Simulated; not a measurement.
Debugging vertical spin-state energies of C2H5ISi, SMILES I[SiH]1CC1 (the DFT code, driven from Python).

`spin_c2h5isi.py`
```python
"""Vertical spin-state energies of C2H5ISi."""

import warnings

import dft as az

warnings.simplefilter("ignore", az.DeckWarning)

geometry_ang = [
    ("I", (-1.4329, -0.6522, -2.4597)),
    ("Si", (-0.3349, 0.6661, -0.7815)),
    ("C", (0.9653, -0.1899, 0.1131)),
    ("C", (-0.2384, -0.3157, 0.8156)),
    ("H", (-0.7803, 2.0309, -0.4575)),
    ("H", (1.4168, -1.0555, -0.349)),
    ("H", (1.7781, 0.4431, 0.5861)),
    ("H", (-0.7923, -1.2574, 0.7696)),
    ("H", (-0.493, 0.2842, 1.7463)),
]
geometry = az.Crystal.molecule()
for symbol, xyz in geometry_ang:
    geometry = geometry.atom(symbol, xyz)

setup = geometry.calculation()
setup = setup.basis(gaussian="def2-SVP")
setup = setup.functional("r2SCAN")
found = {}
for unpaired in [0, 2, 4]:
    rep = setup.spin("collinear", total=unpaired).run(threads=1).report
    s = unpaired / 2
    found[unpaired] = rep["total_energy"]
    print(f"2S+1 = {unpaired + 1}: E = {found[unpaired]:.5f} eV, <S^2> = {abs(rep['mean_field']['state']['spin_squared']):.3f} (pure state {s * (s + 1):.2f})")
lowest = min(found, key=found.get)
for unpaired, e in found.items():
    print(f"multiplicity {unpaired + 1}: {(e - found[lowest]):.3f} eV above the lowest")
```

```console
$ python spin_c2h5isi.py
Traceback (most recent call last):
  File "spin_c2h5isi.py", line 31, in <module>
    found[unpaired] = rep["total_energy"]
                      ~~~^^^^^^^^^^^^^^^^
KeyError: 'total_energy'
```

Find the fault and give the corrected script.

The fault: the report has no such key (the free energy stands under free_energy_ev). Mended:

```diff
--- before
+++ after
@@ -30,3 +30,3 @@
     s = unpaired / 2
-    found[unpaired] = rep["total_energy"]
+    found[unpaired] = rep["free_energy_ev"]
     print(f"2S+1 = {unpaired + 1}: E = {found[unpaired]:.5f} eV, <S^2> = {abs(rep['mean_field']['state']['spin_squared']):.3f} (pure state {s * (s + 1):.2f})")
```

The mended script runs so:

```console
$ python spin_c2h5isi.py
2S+1 = 1: E = -18130.40765 eV, <S^2> = 0.000 (pure state 0.00)
2S+1 = 3: E = -18126.98901 eV, <S^2> = 2.006 (pure state 2.00)
2S+1 = 5: E = -18121.11543 eV, <S^2> = 6.009 (pure state 6.00)
multiplicity 1: 0.000 eV above the lowest
multiplicity 3: 3.419 eV above the lowest
multiplicity 5: 9.292 eV above the lowest
```

Notes:
- Total energies depend on the basis set; only differences at equal settings carry meaning.
- The geometry is a force-field or estimated start, not a minimum of this method, and the basis set is short of its limit. All parts are taken at fixed geometry, without zero-point energy.
- def2 sets replace the cores of elements past krypton by effective core potentials.
- Spin-orbit coupling, which mixes and shifts the spin states of heavy atoms, is left out.
- Hardware and time: 55 s on 1 thread of Arm Neoverse V2, on a shared host, peak memory 0.34 GiB.
